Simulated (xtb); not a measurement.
**CH7InOSi (SMILES [CH3][In]([OH])[SiH3]) at GFN2-xTB**

Wanted: a structure relaxation of CH7InOSi. 

Program for the calculation: xtb 6.7.1.

6 further runs of the same task are left out: 6 set aside as unsound or not needed.

## (1) The molecule

CH7InOSi has 11 atoms, charge 0, and is taken as a singlet. SMILES: `[CH3][In]([OH])[SiH3]`. All atoms were displaced at random from a relaxed shape. The run starts from this shape.

Bond lengths: C1–In2 2.224 Å, In2–O3 2.050 Å, In2–Si4 2.589 Å, C1–H5 1.076 Å, C1–H6 1.127 Å, C1–H7 1.092 Å, O3–H8 0.987 Å, Si4–H9 1.426 Å, Si4–H10 1.451 Å, Si4–H11 1.577 Å. Some angles: C1–In2–O3 107.6°, C1–In2–Si4 151.1°, O3–In2–Si4 101.3°, In2–C1–H5 108.7°, In2–C1–H6 106.3°, In2–C1–H7 107.4°, In2–O3–H8 123.6°, In2–Si4–H9 111.2°, In2–Si4–H10 110.5°, In2–Si4–H11 108.7°.

## (2) A geometry optimisation at GFN2-xTB

The input, coord:

```
$coord
     -0.794932191585      4.341135545274     -0.072130846177  c
     -0.131808397193      0.196380338871      0.122321972047  in
     -1.652754468598     -1.076973815685      3.450054088468  o
      1.794861873170     -3.922391133318     -1.685238860680  si
     -1.426459765174      4.986061277086      1.749243884521  h
     -2.233013772425      4.643019293683     -1.612919041891  h
      0.878590367122      5.195783082397     -0.927005150435  h
     -2.769601505513     -0.047734481908      4.534076582598  h
      4.326414578763     -3.531633565268     -2.519723020054  h
      0.144507356750     -4.995642188538     -3.595166157578  h
      1.977919642862     -5.931321181885      0.507221389111  h
$end
```

The run is started by

```sh
$ xtb coord --chrg 0 --opt lax --gfn 2 | tee xtb.out
```

Output:

```text
* xtb version 6.7.1
[...]
          :  # basis functions                  35          :
[...]
          :  # electrons                        24          :
[...]
          :  Hamiltonian                  GFN2-xTB          :
[...]
          :  net charge                          0          :
          :  unpaired electrons                  0          :
[...]
   *** convergence criteria satisfied after 13 iterations ***
[...]
   *** GEOMETRY OPTIMIZATION CONVERGED AFTER 7 ITERATIONS ***
[...]
   *** convergence criteria satisfied after 3 iterations ***
[...]
         ::                     SUMMARY                     ::
         :::::::::::::::::::::::::::::::::::::::::::::::::::::
         :: total energy             -12.718161719905 Eh    ::
         :: gradient norm              0.002476118413 Eh/a0 ::
         :: HOMO-LUMO gap              3.111762901631 eV    ::
         ::.................................................::
         :: SCC energy               -12.820324114821 Eh    ::
         :: -> isotropic ES            0.065867954103 Eh    ::
         :: -> anisotropic ES         -0.002685557541 Eh    ::
         :: -> anisotropic XC          0.003861336570 Eh    ::
         :: -> dispersion             -0.005284493838 Eh    ::
         :: repulsion energy           0.102162394916 Eh    ::
         :: add. restraining           0.000000000000 Eh    ::
         :: total charge               0.000000000000 e     ::
         :::::::::::::::::::::::::::::::::::::::::::::::::::::
[...]
        12        2.0000           -0.3559203              -9.6851 (HOMO)
        13                         -0.2415652              -6.5733 (LUMO)
[...]
     #   Z          covCN         q      C6AA      α(0)
     1   6 c        3.607    -0.172    24.475     7.147
     2  49 in       2.511     0.103   282.564    32.059
     3   8 o        1.555    -0.600    25.236     6.778
     4  14 si       3.669     0.444    98.764    19.045
     5   1 h        0.925     0.064     2.158     2.297
     6   1 h        0.925     0.048     2.339     2.392
     7   1 h        0.925     0.044     2.398     2.422
     8   1 h        0.810     0.268     0.823     1.425
     9   1 h        0.914    -0.083     5.000     3.498
    10   1 h        0.914    -0.072     4.675     3.382
    11   1 h        0.918    -0.044     3.946     3.107
[...]
     #   Z sym  total        # sym  WBO       # sym  WBO       # sym  WBO
 ---------------------------------------------------------------------------
     1   6 c    3.936 --     7 h    0.948     6 h    0.941     5 h    0.936
                             2 in   0.769     4 si   0.258
     2  49 in   2.818 --     3 o    0.999     1 c    0.769     4 si   0.661
     3   8 o    2.036 --     2 in   0.999     8 h    0.894
     4  14 si   3.524 --    11 h    0.848     9 h    0.845    10 h    0.845
                             2 in   0.661     1 c    0.258
     5   1 h    0.990 --     1 c    0.936
     6   1 h    0.997 --     1 c    0.941
     7   1 h    0.998 --     1 c    0.948
     8   1 h    0.928 --     3 o    0.894
     9   1 h    0.992 --     4 si   0.845
    10   1 h    0.983 --     4 si   0.845
    11   1 h    0.984 --     4 si   0.848
[...]
molecular dipole:
                 x           y           z       tot (Debye)
 q only:        0.628      -0.187      -0.972
   full:        0.386       0.303      -0.747       2.271
molecular quadrupole (traceless):
[...]
          | TOTAL ENERGY              -12.718161719905 Eh   |
          | GRADIENT NORM               0.002476118413 Eh/α |
          | HOMO-LUMO GAP               3.111762901631 eV   |
           -------------------------------------------------
[...]
```

Standard error:

```text
normal termination of xtb
```

Run time: 0.21 s. Hardware: 1 thread of Intel Xeon at 2.50GHz (Skylake/Cascade Lake), shared host.

Steps, from the record of the run:

```csv
step,energy from the first frame kept (eV)
0,0.0000
1,-0.2596
2,-0.2848
3,-0.2895
4,-0.2915
5,-0.2924
6,-0.2927
```

After the run. Bond lengths: C1–In2 2.271 Å, In2–O3 1.979 Å, In2–Si4 2.591 Å, C1–H5 1.090 Å, C1–H6 1.090 Å, C1–H7 1.088 Å, O3–H8 0.955 Å, Si4–H9 1.478 Å, Si4–H10 1.477 Å, Si4–H11 1.465 Å. Some angles: C1–In2–O3 109.3°, C1–In2–Si4 149.7°, O3–In2–Si4 101.0°, In2–C1–H5 107.4°, In2–C1–H6 109.7°, In2–C1–H7 111.3°, In2–O3–H8 125.9°, In2–Si4–H9 110.6°, In2–Si4–H10 110.6°, In2–Si4–H11 111.4°.

## (3) Summary of results

Level: GFN2-xTB.

```
                      quantity          value
       total energy at the end   -12.71816 Eh
                 dipole moment         2.27 D
                   HOMO energy       -9.69 eV
                   LUMO energy       -6.57 eV
                 HOMO–LUMO gap        3.11 eV
             dispersion energy  -13.87 kJ/mol
mean polarisability (D4 model)     83.6 bohr³
```

What this shows: At the final geometry: Bond lengths: C1–In2 2.271 Å, In2–O3 1.979 Å, In2–Si4 2.591 Å, C1–H5 1.090 Å, C1–H6 1.090 Å, C1–H7 1.088 Å, O3–H8 0.955 Å, Si4–H9 1.478 Å, Si4–H10 1.477 Å, Si4–H11 1.465 Å. Some angles: C1–In2–O3 109.3°, C1–In2–Si4 149.7°, O3–In2–Si4 101.0°, In2–C1–H5 107.4°, In2–C1–H6 109.7°, In2–C1–H7 111.3°, In2–O3–H8 125.9°, In2–Si4–H9 110.6°, In2–Si4–H10 110.6°, In2–Si4–H11 111.4°. The optimisation took 7 steps and changed the energy by -0.293 eV.
